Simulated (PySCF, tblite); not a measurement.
# C₂H₁₂GeN₂, an adsorbate on a surface model (Ge site with back bonds C, [H], [H]): infrared bands, interaction energy, NMR shifts and spin-spin couplings, part 2 of 4

tblite 0.8.0 and PySCF 2.14.0. Atoms count from 0, parts from 1. The steps go on from the part before.

## 4. Interaction energy: PBE0-D3(BJ)/def2-SVPD

The job: settings as JSON, then the geometry in Å.

```
{"job": {"kind": "inter", "xc": "PBE0", "basis": "def2-SVPD", "disp": "d3bj", "pairs": false}, "charge": 0, "multiplicity": 1, "parts": [{"atoms": "0-10", "charge": 0, "multiplicity": 1}, {"atoms": "11-16", "charge": 0, "multiplicity": 1}]}
Ge    -0.036877     0.796988     0.125277
C      1.519113    -0.403145    -0.106635
C     -1.616525    -0.352467     0.400067
H     -0.164198     1.652532    -1.096017
H      0.217784     1.671998     1.317290
H      2.431536     0.155881    -0.295932
H      1.678928    -1.009317     0.781934
H      1.366656    -1.079561    -0.944661
H     -1.682075    -1.088618    -0.397412
H     -2.544947     0.206206     0.420690
H     -1.528178    -0.889646     1.341061
N     -2.100428     2.928122     0.408440
N     -2.819821     3.059408    -0.816956
H     -2.694409     2.654914     1.192515
H     -1.690705     3.832344     0.626205
H     -2.833569     2.149187    -1.268426
H     -3.782493     3.367187    -0.676955
```

Level: PBE0-D3(BJ)/def2-SVPD interaction energy, counterpoise and uncorrected, gas phase.

Log:

```text
part 1, own basis, geometry of the cluster
coarse grid: 37552 points
cycle   1  E = -2157.3005526589  dE = -6.973e-01  |g| = 5.087e-01  |ddm| = 3.583e+00
cycle   2  E = -2157.2800633535  dE =  2.049e-02  |g| = 5.937e-01  |ddm| = 9.222e-01
cycle   3  E = -2157.3489365873  dE = -6.887e-02  |g| = 1.860e-02  |ddm| = 5.524e-01
cycle   4  E = -2157.3490478804  dE = -1.113e-04  |g| = 8.213e-03  |ddm| = 4.369e-02
cycle   5  E = -2157.3490663741  dE = -1.849e-05  |g| = 1.992e-03  |ddm| = 1.042e-02
cycle   6  E = -2157.3490670886  dE = -7.145e-07  |g| = 3.362e-04  |ddm| = 2.483e-03
final grid: 78432 points
cycle   7  E = -2157.3490308502  dE = -5.839e-08  |g| = 3.223e-04  |ddm| = 4.498e-03
cycle   8  E = -2157.3490308491  dE =  1.054e-09  |g| = 3.495e-04  |ddm| = 7.978e-04
cycle   9  E = -2157.3490308719  dE = -2.281e-08  |g| = 2.780e-05  |ddm| = 3.488e-04
cycle  10  E = -2157.3490308722  dE = -2.342e-10  |g| = 5.630e-06  |ddm| = 4.385e-05
converged SCF energy = -2157.3490308722

part 2, own basis, geometry of the cluster
coarse grid: 4608 points
cycle   1  E = -111.6416094807  dE =  3.196e-02  |g| = 2.903e-01  |ddm| = 2.520e+00
cycle   2  E = -111.6377075275  dE =  3.902e-03  |g| = 3.312e-01  |ddm| = 1.552e+00
cycle   3  E = -111.6622365942  dE = -2.453e-02  |g| = 4.060e-02  |ddm| = 7.226e-01
cycle   4  E = -111.6625761082  dE = -3.395e-04  |g| = 4.716e-03  |ddm| = 4.246e-02
cycle   5  E = -111.6625812014  dE = -5.093e-06  |g| = 7.490e-04  |ddm| = 9.108e-03
final grid: 43472 points
cycle   6  E = -111.6678147987  dE = -8.528e-06  |g| = 6.426e-03  |ddm| = 2.145e-02
cycle   7  E = -111.6678084238  dE =  6.375e-06  |g| = 8.417e-03  |ddm| = 2.681e-02
cycle   8  E = -111.6678241479  dE = -1.572e-05  |g| = 2.067e-04  |ddm| = 1.422e-02
cycle   9  E = -111.6678241570  dE = -9.074e-09  |g| = 2.942e-05  |ddm| = 3.133e-04
cycle  10  E = -111.6678241572  dE = -2.956e-10  |g| = 9.580e-06  |ddm| = 9.242e-05
converged SCF energy = -111.6678241572

part 1, own basis, relaxed alone
coarse grid: 37552 points
cycle   1  E = -2157.3030686008  dE = -6.957e-01  |g| = 5.032e-01  |ddm| = 3.586e+00
cycle   2  E = -2157.2853185676  dE =  1.775e-02  |g| = 5.808e-01  |ddm| = 9.063e-01
cycle   3  E = -2157.3498301670  dE = -6.451e-02  |g| = 1.818e-02  |ddm| = 5.438e-01
cycle   4  E = -2157.3499405965  dE = -1.104e-04  |g| = 7.252e-03  |ddm| = 4.389e-02
cycle   5  E = -2157.3499566432  dE = -1.605e-05  |g| = 1.848e-03  |ddm| = 1.036e-02
cycle   6  E = -2157.3499572383  dE = -5.951e-07  |g| = 3.522e-04  |ddm| = 2.283e-03
final grid: 78432 points
cycle   7  E = -2157.3499480560  dE = -4.052e-08  |g| = 3.392e-04  |ddm| = 3.866e-03
cycle   8  E = -2157.3499480550  dE =  1.067e-09  |g| = 3.636e-04  |ddm| = 7.563e-04
cycle   9  E = -2157.3499480778  dE = -2.283e-08  |g| = 2.159e-05  |ddm| = 3.447e-04
cycle  10  E = -2157.3499480779  dE = -1.419e-10  |g| = 3.453e-06  |ddm| = 3.390e-05
converged SCF energy = -2157.3499480779

part 2, own basis, relaxed alone
coarse grid: 4608 points
cycle   1  E = -111.6409649660  dE =  3.357e-02  |g| = 2.921e-01  |ddm| = 2.535e+00
cycle   2  E = -111.6368941085  dE =  4.071e-03  |g| = 3.339e-01  |ddm| = 1.619e+00
cycle   3  E = -111.6618407611  dE = -2.495e-02  |g| = 4.110e-02  |ddm| = 7.659e-01
cycle   4  E = -111.6621892282  dE = -3.485e-04  |g| = 4.747e-03  |ddm| = 4.342e-02
cycle   5  E = -111.6621943931  dE = -5.165e-06  |g| = 7.232e-04  |ddm| = 9.347e-03
final grid: 43472 points
cycle   6  E = -111.6675360848  dE = -8.826e-06  |g| = 6.268e-03  |ddm| = 1.908e-02
cycle   7  E = -111.6675301127  dE =  5.972e-06  |g| = 8.179e-03  |ddm| = 2.739e-02
cycle   8  E = -111.6675449588  dE = -1.485e-05  |g| = 2.364e-04  |ddm| = 1.443e-02
cycle   9  E = -111.6675449707  dE = -1.192e-08  |g| = 2.941e-05  |ddm| = 3.669e-04
cycle  10  E = -111.6675449710  dE = -3.024e-10  |g| = 6.484e-06  |ddm| = 8.441e-05
converged SCF energy = -111.6675449710

cluster
final grid: 121904 points
cycle   1  E = -2269.0176188866  dE = -6.605e-03  |g| = 4.068e-02  |ddm| = 2.583e+00
cycle   2  E = -2269.0174583158  dE =  1.606e-04  |g| = 5.222e-02  |ddm| = 2.074e-01
cycle   3  E = -2269.0180531038  dE = -5.948e-04  |g| = 3.933e-03  |ddm| = 5.660e-02
cycle   4  E = -2269.0180567562  dE = -3.652e-06  |g| = 1.552e-03  |ddm| = 1.083e-02
cycle   5  E = -2269.0180572242  dE = -4.679e-07  |g| = 6.702e-04  |ddm| = 4.302e-03
cycle   6  E = -2269.0180573078  dE = -8.369e-08  |g| = 9.933e-05  |ddm| = 1.281e-03
cycle   7  E = -2269.0180573102  dE = -2.324e-09  |g| = 3.694e-05  |ddm| = 2.788e-04
cycle   8  E = -2269.0180573104  dE = -2.369e-10  |g| = 6.182e-06  |ddm| = 6.523e-05
converged SCF energy = -2269.0180573104

part 1 in the basis of the cluster
final grid: 121904 points
cycle   1  E = -2157.3497690487  dE = -7.405e-04  |g| = 1.468e-03  |ddm| = 9.465e-01
cycle   2  E = -2157.3497699890  dE = -9.403e-07  |g| = 4.020e-04  |ddm| = 3.884e-02
cycle   3  E = -2157.3497700046  dE = -1.563e-08  |g| = 3.853e-04  |ddm| = 2.374e-03
cycle   4  E = -2157.3497700344  dE = -2.982e-08  |g| = 3.871e-05  |ddm| = 4.574e-04
cycle   5  E = -2157.3497700348  dE = -3.629e-10  |g| = 4.822e-06  |ddm| = 7.115e-05
converged SCF energy = -2157.3497700348

part 2 in the basis of the cluster
final grid: 121904 points
cycle   1  E = -111.6695963731  dE = -1.768e-03  |g| = 3.963e-03  |ddm| = 2.291e+00
cycle   2  E = -111.6696047728  dE = -8.400e-06  |g| = 2.044e-03  |ddm| = 1.801e-01
cycle   3  E = -111.6696053037  dE = -5.309e-07  |g| = 1.498e-03  |ddm| = 1.088e-02
cycle   4  E = -111.6696057849  dE = -4.812e-07  |g| = 1.154e-04  |ddm| = 4.686e-03
cycle   5  E = -111.6696057874  dE = -2.489e-09  |g| = 5.475e-05  |ddm| = 4.179e-04
cycle   6  E = -111.6696057880  dE = -6.314e-10  |g| = 1.043e-05  |ddm| = 1.194e-04
converged SCF energy = -111.6696057880

Interaction energy (kcal/mol)
  counterpoise       -1.156
  uncorrected        -2.737
  dispersion part    -1.984
  deformation         0.373
  binding            -0.783

Decomposition of the uncorrected value (kcal/mol)
  electrostatic      -6.890
  Pauli              10.556
  orbital            -4.420
  dispersion         -1.984

Charge of each part in the cluster: -0.018 0.018
```

It took 34 s on 1 thread of Intel Xeon 6975P-C, shared host; peak memory 0.79 GiB.

Contacts at this geometry (a selection, picked against the atoms' radii; other short pairs can be missing):

```csv
atoms,distance (Å),kind (by distance and angle),angle (°)
Ge0···N11,2.98,tetrel bond,172
```

The decomposition goes in steps from the parts' own densities: electrostatics between them unchanged, then the rise on making their orbitals orthogonal (called Pauli here; it holds the exchange-correlation between the parts too, so it can be small or negative at long range), then orbital relaxation, then the dispersion term. Charges of the parts share the cluster's density out in proportion to the parts' own densities.

The SCF energies in the log hold no dispersion term; the tabulated energies do.

The parts:

```
part            SMILES  deformation (kcal/mol)  HOMO alone (eV)  charge in the cluster (e)
   1  [CH3][GeH2][CH3]                    0.55            -8.58                     -0.018
   2                NN                   -0.17            -7.03                      0.018
```

A deformation below zero shows that the part was relaxed at another level.

0.10 electrons are displaced on forming the cluster; the change lies nearest to H3, H4 about 16 % each; Ge0 12 %; H9 8 %; N11 6 %.

## 5. Shielding tensors: PBE0/pcSseg-1

Same as in step 4 but for these lines:

```diff
@@ -1,2 +1,2 @@
-{"job": {"kind": "inter", "xc": "PBE0", "basis": "def2-SVPD", "disp": "d3bj", "pairs": false}, "charge": 0, "multiplicity": 1, "parts": [{"atoms": "0-10", "charge": 0, "multiplicity": 1}, {"atoms": "11-16", "charge": 0, "multiplicity": 1}]}
+{"job": {"kind": "nmr", "xc": "PBE0", "basis": "pcSseg-1"}, "charge": 0, "multiplicity": 1, "parts": [{"atoms": "0-10", "charge": 0, "multiplicity": 1}, {"atoms": "11-16", "charge": 0, "multiplicity": 1}]}
 Ge    -0.036877     0.796988     0.125277
```

With the program's defaults for keys left out, this is: GIAO PBE0/pcSseg-1 NMR shielding, non-relativistic, gas phase.

Log:

```text
coarse grid: 57680 points
cycle   1  E = -2269.0639564225  dE = -6.572e-01  |g| = 9.585e-01  |ddm| = 3.446e+00
cycle   2  E = -2269.0378424111  dE =  2.611e-02  |g| = 9.725e-01  |ddm| = 1.053e+00
cycle   3  E = -2269.1580217568  dE = -1.202e-01  |g| = 8.912e-02  |ddm| = 6.113e-01
cycle   4  E = -2269.1594911261  dE = -1.469e-03  |g| = 1.494e-02  |ddm| = 8.401e-02
cycle   5  E = -2269.1595442769  dE = -5.315e-05  |g| = 4.068e-03  |ddm| = 1.678e-02
cycle   6  E = -2269.1595471537  dE = -2.877e-06  |g| = 1.017e-03  |ddm| = 3.171e-03
final grid: 121904 points
cycle   7  E = -2269.1595071663  dE =  4.384e-08  |g| = 1.284e-03  |ddm| = 2.309e-03
cycle   8  E = -2269.1595069117  dE =  2.546e-07  |g| = 1.757e-03  |ddm| = 1.847e-03
cycle   9  E = -2269.1595074800  dE = -5.683e-07  |g| = 7.620e-05  |ddm| = 1.022e-03
cycle  10  E = -2269.1595074815  dE = -1.426e-09  |g| = 2.134e-05  |ddm| = 9.197e-05
cycle  11  E = -2269.1595074815  dE = -6.821e-11  |g| = 1.451e-06  |ddm| = 1.207e-05
converged SCF energy = -2269.1595074815

GIAO shielding tensors (ppm)
atom      isotropic    diamagn.    paramagn.     s11        s22        s33       span
  0 Ge    1470.804    2756.297   -1285.493   1410.920   1476.896   1524.597    113.678
  1 C      190.215     251.241     -61.025    186.137    189.095    195.413      9.276
  2 C      191.232     252.174     -60.942    181.340    192.222    200.135     18.795
  3 H       27.594      31.545      -3.951     20.013     24.606     38.163     18.150
  4 H       27.694      31.521      -3.827     20.308     24.581     38.194     17.886
  5 H       31.573      30.356       1.217     26.263     28.329     40.127     13.864
  6 H       31.702      31.281       0.420     26.677     29.038     39.390     12.713
  7 H       31.730      31.527       0.203     26.692     29.176     39.322     12.630
  8 H       31.514      32.010      -0.496     26.609     28.872     39.061     12.452
  9 H       31.713      32.188      -0.475     25.442     30.185     39.511     14.069
 10 H       31.383      31.652      -0.269     26.539     28.386     39.224     12.685
 11 N      190.983     313.617    -122.634    158.429    177.515    237.004     78.575
 12 N      200.739     307.719    -106.979    157.820    184.732    259.666    101.846
 13 H       29.243      31.310      -2.068     24.742     27.133     35.853     11.112
 14 H       29.134      29.875      -0.741     23.324     27.189     36.888     13.563
 15 H       29.100      31.256      -2.157     21.833     30.324     35.141     13.308
 16 H       29.021      26.548       2.474     21.323     27.014     38.727     17.405

== part 1 alone, relaxed ==
coarse grid: 37552 points
cycle   1  E = -2157.3614264874  dE = -7.452e-01  |g| = 9.083e-01  |ddm| = 2.812e+00
cycle   2  E = -2157.3304707401  dE =  3.096e-02  |g| = 9.346e-01  |ddm| = 8.934e-01
cycle   3  E = -2157.4340241152  dE = -1.036e-01  |g| = 7.590e-02  |ddm| = 5.614e-01
cycle   4  E = -2157.4350545305  dE = -1.030e-03  |g| = 1.207e-02  |ddm| = 7.001e-02
cycle   5  E = -2157.4350967177  dE = -4.219e-05  |g| = 2.740e-03  |ddm| = 1.339e-02
cycle   6  E = -2157.4350980399  dE = -1.322e-06  |g| = 6.815e-04  |ddm| = 2.580e-03
final grid: 78432 points
cycle   7  E = -2157.4350930482  dE = -3.911e-08  |g| = 7.106e-04  |ddm| = 1.522e-03
cycle   8  E = -2157.4350930404  dE =  7.751e-09  |g| = 8.543e-04  |ddm| = 1.173e-03
cycle   9  E = -2157.4350931350  dE = -9.461e-08  |g| = 4.836e-05  |ddm| = 5.477e-04
cycle  10  E = -2157.4350931357  dE = -6.521e-10  |g| = 1.154e-06  |ddm| = 5.598e-05
converged SCF energy = -2157.4350931357

GIAO shielding tensors (ppm)
atom      isotropic    diamagn.    paramagn.     s11        s22        s33       span
  0 Ge    1479.058    2755.714   -1276.655   1388.479   1470.733   1577.963    189.484
  1 C      192.842     250.985     -58.143    189.212    191.739    197.574      8.362
  2 C      192.843     250.977     -58.134    189.204    191.742    197.583      8.378
  3 H       27.820      29.714      -1.894     21.309     22.662     39.489     18.180
  4 H       27.823      29.718      -1.895     21.311     22.663     39.496     18.185
  5 H       31.435      29.460       1.975     26.060     27.943     40.302     14.242
  6 H       31.481      30.658       0.823     26.338     28.736     39.370     13.032
  7 H       31.481      30.656       0.825     26.338     28.733     39.372     13.034
  8 H       31.482      30.658       0.824     26.341     28.733     39.371     13.030
  9 H       31.438      29.465       1.973     26.063     27.948     40.305     14.242
 10 H       31.483      30.657       0.826     26.342     28.731     39.375     13.034

== part 2 alone, relaxed ==
coarse grid: 4608 points
cycle   1  E = -111.6935194841  dE =  5.790e-02  |g| = 3.220e-01  |ddm| = 1.939e+00
cycle   2  E = -111.6934329781  dE =  8.651e-05  |g| = 3.343e-01  |ddm| = 4.976e-01
cycle   3  E = -111.7164726586  dE = -2.304e-02  |g| = 4.364e-02  |ddm| = 2.440e-01
cycle   4  E = -111.7168248389  dE = -3.522e-04  |g| = 4.724e-03  |ddm| = 2.771e-02
cycle   5  E = -111.7168294799  dE = -4.641e-06  |g| = 4.923e-04  |ddm| = 3.837e-03
final grid: 43472 points
cycle   6  E = -111.7224332438  dE = -1.014e-05  |g| = 6.567e-03  |ddm| = 1.119e-02
cycle   7  E = -111.7224288851  dE =  4.359e-06  |g| = 8.071e-03  |ddm| = 9.156e-03
cycle   8  E = -111.7224422754  dE = -1.339e-05  |g| = 1.977e-04  |ddm| = 5.077e-03
cycle   9  E = -111.7224422825  dE = -7.044e-09  |g| = 2.695e-05  |ddm| = 1.517e-04
cycle  10  E = -111.7224422827  dE = -2.573e-10  |g| = 5.175e-06  |ddm| = 4.701e-05
converged SCF energy = -111.7224422827

GIAO shielding tensors (ppm)
atom      isotropic    diamagn.    paramagn.     s11        s22        s33       span
  0 N      199.100     310.767    -111.667    155.887    182.012    259.403    103.516
  1 N      199.105     310.772    -111.667    155.908    181.992    259.414    103.506
  2 H       29.127      30.579      -1.452     21.829     27.965     37.586     15.757
  3 H       29.118      30.140      -1.022     22.790     27.297     37.268     14.478
  4 H       29.116      30.137      -1.022     22.790     27.294     37.263     14.473
  5 H       29.125      30.579      -1.454     21.822     27.968     37.583     15.761
```

It took 23 s on 1 thread of Intel Xeon 6975P-C, shared host; peak memory 0.89 GiB.

Shifts follow as δ = σ(reference) − σ, with reference shieldings (ppm) from runs at the same level and on the same kind of geometry: 1H TMS 31.72, 13C TMS 186.9, 15N NH3 267.7, 73Ge GeMe4 1331. The references are single molecules in the gas phase, so shifts against H2O, NH3, PH3, H3PO4 or CFCl3 are not on the usual liquid scales and can be off by tens of ppm.

```csv
atoms,environment,σ (ppm),δ (ppm)
C1,"carbon bonded to Ge, 3 H",190.2,-3.3
C2,"carbon bonded to Ge, 3 H",191.2,-4.3
H3,hydrogen on a germanium bonded to 2 C,27.59,4.12
H4,hydrogen on a germanium bonded to 2 C,27.69,4.02
H16,hydrogen on a nitrogen bonded to N,29.02,2.70
H15,hydrogen on a nitrogen bonded to N,29.10,2.62
H14,hydrogen on a nitrogen bonded to N,29.13,2.58
H13,hydrogen on a nitrogen bonded to N,29.24,2.47
H10,hydrogen on a carbon bonded to Ge,31.38,0.33
H8,hydrogen on a carbon bonded to Ge,31.51,0.20
H5,hydrogen on a carbon bonded to Ge,31.57,0.14
H6,hydrogen on a carbon bonded to Ge,31.70,0.02
H9,hydrogen on a carbon bonded to Ge,31.71,0.00
H7,hydrogen on a carbon bonded to Ge,31.73,-0.01
Ge0,"germanium bonded to 2 C, 2 H",1471,-140
N11,"nitrogen bonded to N, 2 H",191.0,76.7
N12,"nitrogen bonded to N, 2 H",200.7,67.0
```

The run also stored atomic charges by several schemes (e):

```csv
atoms,Mulliken,IAO,Hirshfeld,ESP fit
Ge0,0.38,0.67,0.33,0.77
C1,-0.55,-0.69,-0.22,-0.59
C2,-0.55,-0.68,-0.21,-0.76
N11,-0.35,-0.46,-0.15,-0.21
N12,-0.33,-0.48,-0.20,-0.82
```

Mayer bond orders: Ge0–C1 0.97, Ge0–C2 0.97, N11–N12 1.01.

Against the parts alone, each relaxed by itself:

```
atom  σ alone (ppm)  σ in the cluster  shift on binding (ppm)
 Ge0        1479.06           1470.80                   +8.25
 N11         199.10            190.98                   +8.12
  C1         192.84            190.22                   +2.63
 N12         199.10            200.74                   -1.63
  C2         192.84            191.23                   +1.61
  H9          31.44             31.71                   -0.27
  H7          31.48             31.73                   -0.25
  H3          27.82             27.59                   +0.23
  H6          31.48             31.70                   -0.22
```

(Part 2 of 4 ends here.)
